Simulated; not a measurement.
# CdSb2C (II-IV-V2 ordering on zincblende lattice): maximally localised Wannier functions

Aim: build maximally localised Wannier functions for CdSb2C (II-IV-V2 ordering on zincblende lattice) from several sets of trial orbitals, and check spreads and centres, and how well the models interpolate the bands. Plan: PBE, anion s p, 4×4×4; PBE, anion s p, 4×4×2; PBE, anion s p, 6×6×4; PBE, anion p, 4×4×4; PBE, all s p, disentangled, 4×4×4; PBE, metal d and anion p, 4×4×4; PBE, metal d, 4×4×4; r2SCAN, anion s p, 4×4×4; r2SCAN, metal d and anion p, 4×4×4; r2SCAN, all s p, disentangled, 4×4×4 (level, trial orbitals, Wannier mesh).

Method: plane waves, PAW.

3 further runs of the same task are left out: 3 that didn't finish. Runs told in other sessions of the task aren't counted.

### 1 Starting point

The structure is tetragonal, space group P-4m2 (No. 115). The conventional cell has a = 3.833 Å, b = 3.833 Å, c = 6.604 Å, α = 90.00°, β = 90.00°, γ = 90.00°. Around Cd (site symmetry -4m2) lie 4 Sb at 2.81 Å. Around Sb (site symmetry 2mm) lie 2 C at 2.29 Å. C (site symmetry -4m2) has 4 Sb at 2.29 Å in its first shell of neighbours.

As a file:

```xyz
4
Lattice="3.8334 0.0000 0.0000 0.0000 3.8334 0.0000 0.0000 0.0000 6.6035" Properties=species:S:1:pos:R:3 pbc="T T T"
Cd    0.0000    0.0000    0.0000
Sb    0.0000    1.9167    2.0564
C     1.9167    1.9167    3.3018
Sb    1.9167    0.0000    4.5472
```

Cell and atoms come from an earlier r2SCAN relaxation. No run includes spin-orbit coupling, which matters for Sb.

### 2 PBE, anion s p, 4×4×4

input.yaml

```yaml
crystal:
  lattice:
    - [3.8334338938, 0.0, 0.0]
    - [0.0, 3.8334338938, 0.0]
    - [0.0, 0.0, 6.6035399915]
  atoms:
    - { symbol: Cd, position: [0.0, 0.0, 0.0] }
    - { symbol: Sb, position: [0.0, 0.5, 0.311403771] }
    - { symbol: C, position: [0.5, 0.5, 0.5] }
    - { symbol: Sb, position: [0.5, 0.0, 0.688596229] }
kpoints:
  mp_grid: { grid: [6, 6, 4] }
  band_path:
    path:
      - [[0.0, 0.0, 0.0], [3.170652679688e-51, 0.5, -7.242302967183e-67], [0.5, 0.5, 2.891754729421e-33], [0.0, 0.0, 0.0], [4.51726102881e-50, 2.207480227262e-83, 0.5], [4.51726102881e-50, 0.5, 0.5], [0.5, 0.5, 0.5], [4.51726102881e-50, 2.207480227262e-83, 0.5]]
      - [[3.170652679688e-51, 0.5, -7.242302967183e-67], [4.51726102881e-50, 0.5, 0.5]]
      - [[0.5, 0.5, 2.891754729421e-33], [0.5, 0.5, 0.5]]
    npoints: 10
hamiltonian:
  xc: pbe
scf:
  occupations: { method: fermi_dirac, width: 0.02 }
  n_extra_bands: 6
output:
  forces: false
  stress: false
  eigenvalues: true
  wannier:
    kmesh: [4, 4, 4]
    projections:
      - { species: C, l: s, shell: 2 }
      - { species: C, l: p, shell: 2 }
      - { species: Sb, l: s, shell: 5 }
      - { species: Sb, l: p, shell: 5 }
    minimise: true
    write_hr: true
    conv_tol: 1.0e-08
    max_iter: 3000
```

Launch:

```
$ dft run input.yaml --threads 4 --pin off --max-ram 3686MiB --backend cpu --events-out ev --progress --plain --runs-dir out
```

The log of the run:

```text
Warning: RAYON_NUM_THREADS=4 ignored (pool sized by the plan → 4); use --threads N
scf.n_extra_bands = 6 over 27 filled bands (N_el = 54.0): the run solves 33 bands
Engine: dft, aarch64-unknown-linux-gnu
Pseudopotentials: kind: paw
Pseudopotential: Cd, paw, valence charge 20, recommended cutoff 420 eV (normal), Cd.paw
Pseudopotential: Sb, paw, valence charge 15, recommended cutoff 420 eV (normal), Sb.paw
Pseudopotential: C, paw, valence charge 4, recommended cutoff 420 eV (normal), C.paw
Functional definition: PBE
  parameter kappa = 0.804
  parameter beta = 0.06672455060314922
  exchange = pbe_x(kappa = kappa, mu = beta*pi^2/3)
  correlation = pbe_c(beta = beta)
Crystal: 4 atoms, lattice volume = 97.040 Å³
Basis set: ecut = 420 eV, 1871 PW (Γ)
Bands: 33, of which v1, the nominal top of the filled ones, is band 27 counted from 1 (26 counted from 0)
Symmetry: 8 space group operations
Space group: P-4m2 (ITA 115), of the structure as read, at distance tolerance 4.6e-5 Å
k-points: 30 of 144 (time reversal used)
Non-local potential: Cd, projectors of the file, l = 0: 3, l = 1: 2, l = 2: 2, l = 3: 1
Non-local potential: Sb, projectors of the file, l = 0: 2, l = 1: 2, l = 2: 2, l = 3: 2
Non-local potential: C, projectors of the file, l = 0: 2, l = 1: 2, l = 2: 1
PAW form: soft (Blöchl's): semilocal exchange-correlation on the pseudo side does not see the compensation charge
PAW one-centre angular grid: Cd, 590 points (default); XC on 64 Gauss nodes
PAW one-centre angular grid: Sb, 590 points (default); XC on 64 Gauss nodes
PAW one-centre angular grid: C, 110 points (default); XC on 64 Gauss nodes
Initial density: superposition of atomic densities (neutral atoms: chi_scale 0, normalization atom), corrected by the library's trained network
Initial wavefunctions: pseudopotential atomic-orbital guess
Functional: x = pbe(κ = 0.804, μ = 0.2195149727645171), c = pbe(β = 0.06672455060314922)
SCF iter   1: F=—  HF=-21471.111754 eV  |F-HF|=—  |Δ(HF+E_count)|=         —  Δρ=4.31e-3  dr2=3.94e-2  ethr=1.77e-3  ⟨swp⟩=6.6  Hψ=4262  notcnv=0
preconditioner: auto → LDOS  [insulator: Δε(μ)=0.060 eV  Ē_g=9.996 eV  σ=0.020 eV  W_gap=0.62  n_scr=20 (ndim 8)  ℏωp=19.2 eV  f_vac=0.032  D(μ)=1.97/eV (n_scr^D=16)  ε∞_Penn≈4.7  β→1.0]
SCF iter   2: F=—  HF=-21471.106808 eV  |F-HF|=—  |Δ(HF+E_count)|=   4.95e-3  Δρ=1.10e-3  dr2=1.52e-3  ethr=7.29e-5  ⟨swp⟩=2.6  Hψ=1578  notcnv=0  defer=33
SCF iter   3: F=—  HF=-21471.106749 eV  |F-HF|=—  |Δ(HF+E_count)|=   5.87e-5  Δρ=8.75e-4  dr2=9.59e-4  ethr=2.82e-6  ⟨swp⟩=2.0  Hψ=1884  notcnv=0  defer=33
SCF iter   4: F=—  HF=-21471.106533 eV  |F-HF|=—  |Δ(HF+E_count)|=   2.16e-4  Δρ=2.17e-4  dr2=6.11e-5  ethr=1.78e-6  ⟨swp⟩=2.0  Hψ=1647  notcnv=0  defer=33
SCF iter   5: F=—  HF=-21471.106519 eV  |F-HF|=—  |Δ(HF+E_count)|=   1.41e-5  Δρ=3.42e-5  dr2=2.94e-6  ethr=1.13e-7  ⟨swp⟩=2.1  Hψ=1388  notcnv=0  defer=33
SCF iter   6: F=—  HF=-21471.106519 eV  |F-HF|=—  |Δ(HF+E_count)|=   2.30e-7  Δρ=2.54e-5  dr2=5.04e-7  ethr=5.45e-9  ⟨swp⟩=2.9  Hψ=1723  notcnv=0  defer=33
SCF iter   7: F=-21471.106519 eV  HF=-21471.106519 eV  |F-HF|=1.16e-10  |Δ(HF+E_count)|=   1.28e-7  Δρ=4.76e-6  dr2=2.32e-8  ethr=1.85e-10  ⟨swp⟩=7.7  Hψ=3097  notcnv=0
SCF 1 converged in 7 iterations: F = -21471.106519 eV  dr2 = 2.32e-8
NSCF: frozen V_eff on 93 k-points
NSCF: frozen V_eff on 21 k-points
WARN: eigensolver did not converge (k=9): 1 band(s) unlocked after 20 sweeps at ethr=2.07e-12 eV (storage-precision floor; scheduled 1.00e-12 eV) (lowest unlocked band 32, counted from 0; max residual 3.18e-6 eV among the unlocked bands, 3.18e-6 eV over every band; other slots of this pass that fall short are told together in one closing line; warning suppressed until the next SCF loop or pass starts)
the Wannier pass solved 21 of the 64 points of its mesh, and has the states at the others by symmetry: states obtained by the crystal's operations at points that were solved too leave a residual of 4.09e-13 eV (read by the count's bands and the next), within 8.33e-6 eV
NSCF: frozen V_eff on 21 k-points
the Wannier pass solved 21 of the 64 points of its mesh, and has the states at the others by symmetry: states obtained by the crystal's operations at points that were solved too leave a residual of 6.59e-13 eV (read by the count's bands and the next), within 8.33e-6 eV
SCF converged after 7 iterations
Free energy (F): -21471.106519 eV
Harris-Foulkes:  -21471.106519 eV  (|F-HF|=1.16e-10)
Internal energy: -21471.102855 eV  (E = F + TS)
E sigma→0 (E₀):  -21471.104687 eV
Entropy (-TS):   -0.003664 eV (-0.916 meV/atom)
Fermi energy:    10.171760 eV
--- Per-component energies (eV) ---
  E_band       = -819.675439
  E_kinetic    = 1001.834701
  E_local      = -7109.159892  (includes V_loc(G=0)·N_el)
  E_nonlocal   = 785.814362
  E_hartree    = 3254.745162
  E_xc         = -500.374977
  E_vxc        = -472.032107  (∫ρ·V_xc dr)
  E_paw        = -13332.795313  (= ΣΔE_a)
  E_vpaw       = -1535.620130  (= ΣTr[D̂ρ^β])
  E_aug_tail   = 0.000015  (compensation charges beyond the density's cutoff)
  E_ewald      = -5571.166912
  E_smearing   = -0.003664  (= −TS)
  E_closure    = -0.000000  (closes the sum)
  Σ components = -21471.106519   (vs F -21471.106519, Δ=0.00e0)
--- Band table (eV; the first three rows and the last of 30) ---
  k-point 0: bands = ["-93.0917", "-54.1541", "-54.1541", "-54.1251", "-19.4040", "-19.3994", "-19.3892", "-19.3892", "-19.3496", "-19.3396", "-19.3257", "-19.3257", "-19.3209", "-19.3209", "-3.7653", "-0.1296", "0.9295", "0.9304", "0.9304", "1.1119", "1.1222", "2.1375", "6.1344", "6.1344", "7.9599", "8.7786", "10.5565", "11.3482", "11.3482", "12.5972", "13.1236", "13.1236", "14.6644"]
  k-point 1: bands = ["-93.0917", "-54.1541", "-54.1541", "-54.1251", "-19.4037", "-19.3996", "-19.3893", "-19.3893", "-19.3496", "-19.3397", "-19.3257", "-19.3257", "-19.3212", "-19.3206", "-3.7277", "-0.3344", "0.7815", "0.9269", "0.9269", "1.0012", "1.1119", "2.9610", "6.1835", "6.1835", "6.9130", "9.2990", "10.3992", "10.9090", "10.9090", "13.2151", "13.7904", "13.7904", "14.8576"]
  k-point 2: bands = ["-93.0917", "-54.1541", "-54.1541", "-54.1251", "-19.4035", "-19.3998", "-19.3893", "-19.3893", "-19.3495", "-19.3397", "-19.3256", "-19.3256", "-19.3213", "-19.3205", "-3.6878", "-0.5355", "0.6879", "0.9234", "0.9234", "0.9918", "1.1119", "3.8483", "5.9254", "6.2350", "6.2350", "9.5571", "10.2517", "10.5946", "10.5946", "14.3310", "14.4077", "14.4077", "14.6069"]
  k-point 29: bands = ["-93.0917", "-54.1550", "-54.1550", "-54.1250", "-19.4159", "-19.3756", "-19.3756", "-19.3747", "-19.3545", "-19.3545", "-19.3423", "-19.3205", "-19.3042", "-19.3042", "-1.1810", "-0.0669", "-0.0669", "0.8946", "0.9768", "1.1604", "1.5697", "1.5697", "5.3430", "6.0762", "6.3229", "6.4580", "6.4580", "12.0294", "12.7565", "12.7565", "13.0398", "13.7229", "14.4965"]
Wannier search: line search 1 of at most 3000: gauge-dependent spread (as the search counts it) 7.3777981 Å², largest recent change 2.9e0 Å² and fall left 2.7e-2 Å² against conv_tol 1.0e-8 Å², 0 stops escaped
WARN: <dir> 8 periodic images of 8 elements of H(R) lie 4.88e-4 to 1.95e-3 Å beyond their element's nearest image, near the 9.77e-4 Å window within which an element is shared among its images; whether they share it moves the interpolated H(k) by 2.5e-2 eV (Frobenius norm, root mean square over the Brillouin zone); at the model's own mesh points H(k) does not change
```

Run time: 9.7 s. Hardware: 4 threads of Arm Neoverse V1, shared host; peak memory 0.45 GiB.

The eigensolver's warning concerns residuals under 0.0001 eV, too small to move the results.

wannier.win, as written (k points left out):

```
! dft wannier90 interface
! projections by site (counted from 0) and shell: 2 2S, 2 2P, 1 5S, 3 5S, 1 5P, 3 5P
! states of the run's bands (counted from 1): 15-15, combinations of 16-34
! their least projectability: 0.6026
num_bands = 12
num_wann  = 12
num_iter  = 2000
conv_tol = 1e-8
conv_window = 5
guiding_centres = true
write_hr = true

begin unit_cell_cart
Ang
  3.8334338938  0.0  0.0
  0.0  3.8334338938  0.0
  0.0  0.0  6.6035399915
end unit_cell_cart

begin atoms_frac
Cd  0.0  0.0  0.0
Sb  0.0  0.5  0.311403771
C  0.5  0.5  0.5
Sb  0.5  0.0  0.688596229
end atoms_frac

mp_grid = 4 4 4
```

wannier.win names the bands that the functions span: 15, combinations of 16-34 (counted from 1; 27 are filled by count, though the bands overlap). Combinations are drawn from entangled bands, so such a model needn't follow any one band.

The head of wannier.spreads.toml:

```toml
omega_i_ang2 = 28.712215078827143
omega_d_ang2 = 0.08695538100674147
omega_od_ang2 = 4.2041327045018155
omega_total_ang2 = 33.0033031643357
least_projectability = 0.602623727904769
b_vectors_match_mmn = true
n_iter = 46
converged = true
rejected_fitted_steps = 1
```

The functions (centres in Å, on-site energies from the highest level of the last filled band):

```csv
n,x,y,z,spread (Å²),on-site (eV),nearest atoms,distance (Å)
1,1.546,1.917,3.018,2.068,-4.671,C3,0.47
2,1.917,1.546,3.585,2.068,-4.672,C3,0.47
3,2.287,1.917,3.018,2.068,-4.672,C3,0.47
4,1.917,2.288,3.585,2.068,-4.671,C3,0.47
5,0.000,2.356,2.288,3.057,-4.092,Sb2,0.50
6,1.478,0.000,4.315,3.057,-4.092,Sb4,0.50
7,0.602,2.007,1.322,3.266,-2.260,Sb2,0.95
8,-0.602,2.007,1.322,3.265,-2.263,Sb2,0.95
9,0.000,1.287,1.983,2.777,-4.010,Sb2,0.63
10,1.826,0.602,5.281,3.265,-2.263,Sb4,0.95
11,2.546,0.000,4.621,2.777,-4.010,Sb4,0.63
12,1.826,-0.602,5.281,3.266,-2.260,Sb4,0.95
```

The largest hoppings ⟨m, 0|H|n, R⟩, one of each Hermitian pair (moduli):

```csv
m,n,R,distance (Å),|t| (eV)
10,12,0 0 0,1.20,2.624
7,8,0 0 0,1.20,2.624
2,6,0 0 0,1.77,2.598
3,5,1 0 0,1.77,2.598
4,6,0 1 0,1.77,2.597
1,5,0 0 0,1.77,2.597
6,12,0 0 0,1.19,2.058
5,7,0 0 0,1.19,2.058
6,10,0 0 0,1.19,2.057
5,8,0 0 0,1.19,2.057
2,3,0 0 0,0.77,2.054
1,2,0 0 0,0.77,2.051
3,4,0 0 0,0.77,2.051
1,4,0 0 0,0.77,2.049
```

Interpolated bands at the corners of the path, eV from the highest level of the last filled band (the lowest 4 left out):

```csv
point,e5,e6,e7,e8,e9,e10,e11,e12
Γ,-4.58,-2.75,-1.94,-0.16,0.64,0.64,2.41,2.41
X,-4.64,-4.42,-3.98,-0.52,0.22,1.58,1.98,3.55
M,-5.26,-3.92,-3.92,-2.90,0.24,4.26,4.52,4.52
Γ,-4.58,-2.75,-1.94,-0.16,0.64,0.64,2.41,2.41
Z,-4.48,-4.48,-1.16,-0.46,-0.12,-0.12,3.70,3.70
R,-3.98,-3.12,-2.58,-1.62,0.31,1.56,2.37,3.47
A,-4.64,-4.30,-4.25,-4.25,1.32,2.33,2.40,2.40
Z,-4.48,-4.48,-1.16,-0.46,-0.12,-0.12,3.70,3.70
X,-4.64,-4.42,-3.98,-0.52,0.22,1.58,1.98,3.55
R,-3.98,-3.12,-2.58,-1.62,0.31,1.56,2.37,3.47
M,-5.26,-3.92,-3.92,-2.90,0.24,4.26,4.52,4.52
A,-4.64,-4.30,-4.25,-4.25,1.32,2.33,2.40,2.40
```

Along the path each interpolated band stays within 0.02, 0.37, 0.31, 0.20, 0.21, 0.25, 0.23, 0.29, 0.37, 0.89, 0.86, 0.48 eV of the nearest computed level, from the lowest band up.

### 3 PBE, anion s p, 4×4×2

Changes to input.yaml since step 2:

```diff
@@ -28,3 +28,3 @@
   wannier:
-    kmesh: [4, 4, 4]
+    kmesh: [4, 4, 2]
     projections:
@@ -38 +38,5 @@
     max_iter: 3000
+  write_density: true
+  write_potential: true
+  elf: true
+  volumetric_format: npy
```

Launch:

```
$ dft run input.yaml --threads 4 --pin off --max-ram 3686MiB --backend cpu --events-out ev --progress --plain --runs-dir out
```

The log of the run, cut to the lines that bear on the results:

```text
Warning: RAYON_NUM_THREADS=4 ignored (pool sized by the plan → 4); use --threads N
scf.n_extra_bands = 6 over 27 filled bands (N_el = 54.0): the run solves 33 bands
[...]
[... 5 set-up lines as earlier in the session ...]
[...]
Crystal: 4 atoms, lattice volume = 97.040 Å³
Basis set: ecut = 420 eV, 1871 PW (Γ)
Bands: 33, of which v1, the nominal top of the filled ones, is band 27 counted from 1 (26 counted from 0)
[... 1 set-up line as earlier in the session ...]
[...]
WARN: eigensolver did not converge (k=5): 1 band(s) unlocked after 20 sweeps at ethr=2.03e-12 eV (storage-precision floor; scheduled 1.00e-12 eV) (lowest unlocked band 32, counted from 0; max residual 5.37e-6 eV among the unlocked bands, 5.37e-6 eV over every band; other slots of this [...]
SCF converged after 7 iterations
Free energy (F): -21471.106519 eV
[...]
E sigma→0 (E₀):  -21471.104687 eV
Entropy (-TS):   -0.003664 eV (-0.916 meV/atom)
Fermi energy:    10.171760 eV
[...]
--- Band table (eV; the first three rows and the last of 30) ---
[...]
Wannier search: line search 1 of at most 3000: gauge-dependent spread (as the search counts it) 7.4681783 Å², largest recent change 2.3e0 Å² and fall left 3.3e-2 Å² against conv_tol 1.0e-8 Å², 0 stops escaped
WARN: <dir> 176 periodic images of 144 elements of H(R) lie 4.88e-4 to 1.95e-3 Å beyond their element's nearest image, near the 9.77e-4 Å window within which an element is shared among its images; whether they share it moves the interpolated H(k) by 1.2e-1 eV (Frobenius norm, root mean [...]
```

It took 8.9 s on 4 threads of Arm Neoverse V1, shared host; peak memory 0.48 GiB.

The eigensolver's warning concerns residuals under 0.0001 eV, too small to move the results.

wannier.win names the bands that the functions span: 15, combinations of 16-34 (counted from 1; 27 are filled by count, though the bands overlap). Combinations are drawn from entangled bands, so such a model needn't follow any one band.

The head of wannier.spreads.toml:

```toml
omega_i_ang2 = 24.932021033870498
omega_d_ang2 = 0.06531095062394862
omega_od_ang2 = 4.157976323604991
omega_total_ang2 = 29.15530830809944
least_projectability = 0.6026237279166509
b_vectors_match_mmn = true
n_iter = 39
converged = true
rejected_fitted_steps = 0
```

The functions (centres in Å, on-site energies from the highest level of the last filled band):

```csv
n,x,y,z,spread (Å²),on-site (eV),nearest atoms,distance (Å)
1,1.917,2.293,3.573,1.785,-4.626,C3,0.46
2,1.541,1.917,3.031,1.786,-4.626,C3,0.46
3,2.293,1.917,3.031,1.785,-4.626,C3,0.46
4,1.917,1.541,3.572,1.786,-4.626,C3,0.46
5,0.000,2.238,2.411,2.821,-3.812,Sb2,0.48
6,2.238,0.000,4.192,2.821,-3.812,Sb4,0.48
7,-0.605,2.079,1.325,2.828,-2.429,Sb2,0.96
8,0.604,2.079,1.323,2.826,-2.437,Sb2,0.96
9,0.000,1.260,1.878,2.531,-3.957,Sb2,0.68
10,2.079,-0.605,5.279,2.828,-2.429,Sb4,0.96
11,1.260,0.000,4.726,2.531,-3.957,Sb4,0.68
12,2.079,0.604,5.280,2.826,-2.437,Sb4,0.96
```

Along the path each interpolated band stays within 0.03, 0.37, 0.31, 0.20, 0.21, 0.24, 0.34, 0.29, 0.37, 0.87, 0.87, 0.37 eV of the nearest computed level, from the lowest band up.

### 4 PBE, anion s p, 6×6×4

Changes to input.yaml since step 3:

```diff
@@ -28,3 +28,3 @@
   wannier:
-    kmesh: [4, 4, 2]
+    kmesh: [6, 6, 4]
     projections:
@@ -38,5 +38 @@
     max_iter: 3000
-  write_density: true
-  write_potential: true
-  elf: true
-  volumetric_format: npy
```

Launch:

```
$ dft run input.yaml --threads 4 --pin off --max-ram 3686MiB --backend cpu --events-out ev --progress --plain --runs-dir out
```

The log of the run, cut to the lines that bear on the results:

```text
Warning: RAYON_NUM_THREADS=4 ignored (pool sized by the plan → 4); use --threads N
scf.n_extra_bands = 6 over 27 filled bands (N_el = 54.0): the run solves 33 bands
[...]
[... 5 set-up lines as earlier in the session ...]
[...]
Crystal: 4 atoms, lattice volume = 97.040 Å³
Basis set: ecut = 420 eV, 1871 PW (Γ)
[...]
Free energy (F): -21471.106519 eV
[...]
E sigma→0 (E₀):  -21471.104687 eV
Entropy (-TS):   -0.003664 eV (-0.916 meV/atom)
Fermi energy:    10.171760 eV
[...]
--- Band table (eV; the first three rows and the last of 30) ---
[...]
Wannier search: line search 1 of at most 3000: gauge-dependent spread (as the search counts it) 7.6128821 Å², largest recent change 3.1e0 Å² and fall left 2.1e-2 Å² against conv_tol 1.0e-8 Å², 0 stops escaped
WARN: <dir> 52 periodic images of 52 elements of H(R) lie 4.88e-4 to 1.95e-3 Å beyond their element's nearest image, near the 9.77e-4 Å window within which an element is shared among its images; whether they share it moves the interpolated H(k) by 1.5e-2 eV (Frobenius norm, root mean [...]
```

Wall time 12 s (4 threads of Arm Neoverse V1, shared host); peak memory 0.52 GiB.

wannier.win names the bands that the functions span: 15, combinations of 16-34 (counted from 1; 27 are filled by count, though the bands overlap). Combinations are drawn from entangled bands, so such a model needn't follow any one band.

The head of wannier.spreads.toml:

```toml
omega_i_ang2 = 31.51770131205734
omega_d_ang2 = 0.08752575217858706
omega_od_ang2 = 4.289469460672746
omega_total_ang2 = 35.894696524908674
least_projectability = 0.6265664012981389
b_vectors_match_mmn = true
n_iter = 49
converged = true
rejected_fitted_steps = 1
```

The functions (centres in Å, on-site energies from the highest level of the last filled band):

```csv
n,x,y,z,spread (Å²),on-site (eV),nearest atoms,distance (Å)
1,1.917,1.543,3.582,2.266,-4.638,C3,0.47
2,2.291,1.917,3.022,2.267,-4.637,C3,0.47
3,1.543,1.917,3.022,2.266,-4.638,C3,0.47
4,1.917,2.291,3.582,2.267,-4.637,C3,0.47
5,0.000,2.342,2.297,3.307,-4.100,Sb2,0.49
6,2.342,0.000,4.306,3.307,-4.100,Sb4,0.49
7,-0.583,2.011,1.341,3.535,-2.249,Sb2,0.93
8,0.582,2.011,1.341,3.534,-2.251,Sb2,0.93
9,0.000,1.298,1.985,3.039,-4.091,Sb2,0.62
10,2.011,0.582,5.262,3.534,-2.251,Sb4,0.93
11,1.298,0.000,4.618,3.039,-4.091,Sb4,0.62
12,2.011,-0.583,5.262,3.535,-2.249,Sb4,0.93
```

Along the path each interpolated band stays within 0.03, 0.39, 0.31, 0.22, 0.21, 0.20, 0.12, 0.19, 0.30, 0.92, 0.93, 0.47 eV of the nearest computed level, from the lowest band up.

(Part 1 of 4 ends here.)
